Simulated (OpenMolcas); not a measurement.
**ZrF4 (SMILES [F][Zr]([F])([F])[F]), step by step**

Wanted: a single-point energy (singlet ZrF4, HF/ANO-R0), then the excited states (singlet ZrF4, CASSCF(6,8)/ANO-R1), then the excited states (singlet ZrF4, CASPT2(6,8)/ANO-R1), then the energy (doublet [ZrF4]+, CASPT2(5,8)/ANO-R1) of F4Zr. 

The results are computed with OpenMolcas 26.06.

## 1. Starting point

ZrF4: 5 atoms, total charge 0, spin state singlet. SMILES: `[F][Zr]([F])([F])[F]`. The shape comes from GFN2-xTB, which is rough for such elements, and wasn't checked as a minimum.

Bond lengths: F1–Zr2 1.844 Å, Zr2–F3 1.842 Å, Zr2–F4 1.844 Å, Zr2–F5 1.843 Å. Angles: F1–Zr2–F3 109.5°, F1–Zr2–F4 109.4°, F1–Zr2–F5 109.6°, F3–Zr2–F4 109.4°, F3–Zr2–F5 109.5°, F4–Zr2–F5 109.5°.

## 2. A single-point energy at HF/ANO-R0 (sfX2C) (run 1)

geom.xyz reads:

```xyz
5

F     -0.891310    -0.107000     1.610700
Zr     0.000620     0.000750     0.000450
F      1.572990    -0.953520     0.103720
F     -1.058050    -0.704370    -1.334550
F      0.375750     1.764130    -0.380330
```

step1.inp reads:

```
&GATEWAY
  Coord=geom.xyz
  Basis=ANO-R0
  Group=NoSym

&SEWARD

&SCF
  PrOrbitals=0
```

Run with:

```sh
$ export MOLCAS_MEM=1860
$ pymolcas step1.inp > step1.log
```

Output, cut to the lines that bear on the results:

```text
--- Start Module: gateway ---
[...]
--- Stop Module: gateway /rc=_RC_ALL_IS_WELL_ ---
--- Start Module: seward ---
[...]
      Basis functions           44
--- Stop Module: seward /rc=_RC_ALL_IS_WELL_ ---
[...]
--- Start Module: scf ---
[...]
       Convergence after  10 Iterations
[...]
::    Total SCF energy                              -3994.1686344598
[...]
      Total spin, S                                     0.0000000000
[...]
      Total electronic charge=   76.000000
      Total            charge=   -0.000000
[...]
      Dipole Moment (debye):
      Origin of the operator (angstrom)=    0.0003    0.0003    0.0002
                   X=  1.0642E-02               Y=  7.6714E-03               Z=  3.5350E-03           Total=  1.3587E-02
      Quadrupole Moment (debye*angstrom):
[...]
--- Stop Module: scf /rc=_RC_ALL_IS_WELL_ ---
[...]
```

It took 5.4 s on 1 thread of Arm Neoverse V1, shared host; peak memory 0.41 GiB.

## 3. The vertical excitations at CASSCF(6,8)/ANO-R1 (sfX2C, RICD fitting, 3 states averaged) (run 2)

geom.xyz is that of step 2.

step2.inp reads:

```
&GATEWAY
 Coord=geom.xyz
 Basis=ANO-R0
 Group=NoSym

&SEWARD

&RASSCF
 FileOrb=$CurrDir/step1.ScfOrb
 Alter=4
 1 27 36
 1 28 37
 1 30 38
 1 39 44
 Spin=1
 Nactel=6 0 0
 Inactive=35
 Ras2=8
 CIRoot=3 3 1
 OrbListing=Nothing
>>> COPY $Project.RunFile RUNFIL1
>>> COPY $Project.RasOrb INPORB

&GATEWAY
 Coord=geom.xyz
 Basis=ANO-R1
 Group=NoSym
 RICD

&SEWARD
>>> COPY $Project.RunFile RUNFIL2

&EXPBAS

&RASSCF
 FileOrb=$Project.ExpOrb
 Spin=1
 Nactel=6 0 0
 Inactive=35
 Ras2=8
 CIRoot=3 3 1
 OrbListing=Nothing
 OrbAppear=Compact
```

Run with:

```sh
$ export MOLCAS_MEM=1860
$ pymolcas step2.inp > step2.log
```

Output, cut to the lines that bear on the results:

```text
--- Start Module: gateway ---
[...]
--- Stop Module: gateway /rc=_RC_ALL_IS_WELL_ ---
[...]
      Basis functions           44
[...]
      Number of active orbitals                  8
[...]
      Spin quantum number                      0.0
[...]
      Active orbitals                            8
[...]
      Number of CSFs                          1176
[...]
      Number of root(s) required                 3
[...]
      Convergence after 70 iterations
[...]
      Natural orbitals and occupation numbers for root  1
      sym 1:   1.979335   1.962756   1.966682   0.000101   0.005946   0.000222   0.049653   0.035303
      Natural orbitals and occupation numbers for root  2
      sym 1:   1.903709   1.022811   1.962209   0.004733   0.001902   0.995294   0.071687   0.037655
      Natural orbitals and occupation numbers for root  3
      sym 1:   1.913140   1.029400   1.957708   0.000241   0.990151   0.000275   0.064113   0.044973
      ************************************************************************************************************************
      *                                                    Final results                                                     *
[...]
::    RASSCF root number  1 Total energy:  -3994.18573997
::    RASSCF root number  2 Total energy:  -3993.97009547
::    RASSCF root number  3 Total energy:  -3993.94626316
[...]
      Basis functions           96
[...]
      Convergence after 37 iterations
[...]
      Natural orbitals and occupation numbers for root  1
      sym 1:   1.981570   1.983912   1.982508   0.013559   0.000211   0.000035   0.020712   0.017494
      Natural orbitals and occupation numbers for root  2
      sym 1:   1.978276   1.001184   1.982111   0.019101   0.000212   0.999755   0.001519   0.017843
      Natural orbitals and occupation numbers for root  3
      sym 1:   1.981855   0.970019   1.982646   0.014465   1.032320   0.000091   0.001093   0.017511
      ************************************************************************************************************************
      *                                                    Final results                                                     *
[...]
::    RASSCF root number  1 Total energy:  -3994.91899978
::    RASSCF root number  2 Total energy:  -3994.57028665
::    RASSCF root number  3 Total energy:  -3994.56660971
[...]
      Total electronic charge=   76.000000
      Total            charge=   -0.000000
[...]
```

Wall time 41 s (1 thread of Arm Neoverse V1, shared host); peak memory 0.41 GiB.

Run 3 isn't shown in full; the table further down has it.

## 4. The doublet cation: the energy at CASPT2(5,8)/ANO-R1 (sfX2C, RICD fitting, ipea shift 0.25 Eh, pt2 variant SS) (run 4)

step4.inp reads:

```
>>> EXPORT MOLCAS_PRINT=2
&GATEWAY
COORD
5
angstrom
F       -0.891310      -0.107000       1.610700
Zr       0.000620       0.000750       0.000450
F        1.572990      -0.953520       0.103720
F       -1.058050      -0.704370      -1.334550
F        0.375750       1.764130      -0.380330
BASIS = ANO-R1
GROUP = NoSym
RICD
&SEWARD
&RASSCF
FILEORB = $CurrDir/step2.RasOrb
SPIN = 2
NACTEL = 5 0 0
INACTIVE = 35
RAS2 = 8
ORBLISTING = Nothing
ORBAPPEAR = Compact
&CASPT2
IMAGINARY = 0.2
&RASSI
NROFJOBIPHS = 1 all
IPHNAMES
JOBMIX
EJOB
```

Run with:

```sh
$ export MOLCAS_MEM=1860
$ pymolcas step4.inp > step4.log
```

Output, cut to the lines that bear on the results:

```text
--- Start Module: gateway ---
[...]
--- Stop Module: gateway /rc=_RC_ALL_IS_WELL_ ---
[...]
      Basis functions           96
[...]
      Number of active orbitals                  8
[...]
      Spin quantum number                      0.5
[...]
      Active orbitals                            8
[...]
      Number of CSFs                          1008
[...]
      Number of root(s) required                 1
[...]
 ###    WARNING: Large orbital rotation.                                     ###
 ###############################################################################
      Molecular orbital  41 of symmetry 1 MO space 2  weight is    0.389727
[...]
      Convergence after 67 iterations
[...]
      printout of CI-coefficients larger than  0.05 for root  1
      energy=   -3994.444459
      conf/sym  11111111     Coeff  Weight
             2  2u200000  -0.98813 0.97641
            20  0u220000  -0.07222 0.00522
           148  uuud000d   0.06006 0.00361
           176  2u000002   0.06773 0.00459
      Natural orbitals and occupation numbers for root  1
      sym 1:   1.975345   1.000523   1.977294   0.020767   0.002826   0.002815   0.000990   0.019439
      ************************************************************************************************************************
      *                                                    Final results                                                     *
[...]
::    RASSCF root number  1 Total energy:  -3994.44445859
[...]
      Total electronic charge=   75.000000
      Total            charge=    1.000000
[...]
      Dipole Moment (debye):
      Origin of the operator (angstrom)=    0.0003    0.0003    0.0002
                   X= -2.7665E+00               Y=  7.1548E-02               Z=  5.0942E+00           Total=  5.7974E+00
      Center of Charge (angstrom)
[...]
--- Start Module: caspt2 ---
[...]
      E2 (Variational):          -0.8271789309
      Total energy:           -3995.2716375228
[...]
      Reference weight:           0.83533
[...]
::    CASPT2 Root  1     Total energy:  -3995.27163752
[...]
--- Stop Module: caspt2 /rc=_RC_ALL_IS_WELL_ ---
[...]
--- Start Module: rassi ---
[...]
::    RASSI State    1     Total energy:   -3995.27163752278693
[...]
  SPIN-FREE ENERGIES:
  (Shifted by EMIN (a.u.) =      -3995.2716375228)
 SF State       Relative EMIN(au)   Rel lowest level(eV)    D:o, cm**(-1)
     1             0.0000000000        0.0000000000              0.0000
[...]
--- Stop Module: rassi /rc=_RC_ALL_IS_WELL_ ---
[...]
```

Wall time 43 s (1 thread of Arm Neoverse V1, shared host); peak memory 0.25 GiB.

## 5. Overview of the runs

```csv
run,level,integral approximation,task,partner,energy (Eh),dipole moment (D) of the reference,wall time
1,HF/ANO-R0 (sfX2C),none,energy,base,-3994.168634,0.01,5.4 s
2,"CASSCF(6,8)/ANO-R1 (sfX2C, RICD fitting, 3 states averaged)",RICD,excited,base,–,–,41 s
3,"CASPT2(6,8)/ANO-R1 (sfX2C, RICD fitting, ipea shift 0.25 Eh, pt2 variant MS, 3 states averaged)",RICD,excited,base,–,–,32 s
4,"CASPT2(5,8)/ANO-R1 (sfX2C, RICD fitting, ipea shift 0.25 Eh, pt2 variant SS)",RICD,energy,cation,–,–,43 s
```

## 6. Outcome

```
                       quantity           value
 run 1, HF/ANO-R0: total energy  -3994.16863 Eh
run 1, HF/ANO-R0: dipole moment          0.01 D
  run 1, HF/ANO-R0: HOMO energy       -11.89 eV
  run 1, HF/ANO-R0: LUMO energy         4.57 eV
run 1, HF/ANO-R0: HOMO–LUMO gap        16.46 eV
```

**Reading.** In run 1 the basis is minimal, so the values are rough. All runs together took 2 min, the longest 43 s. 3 of the 4 runs ended normally but are set aside, since settings or state are in doubt.
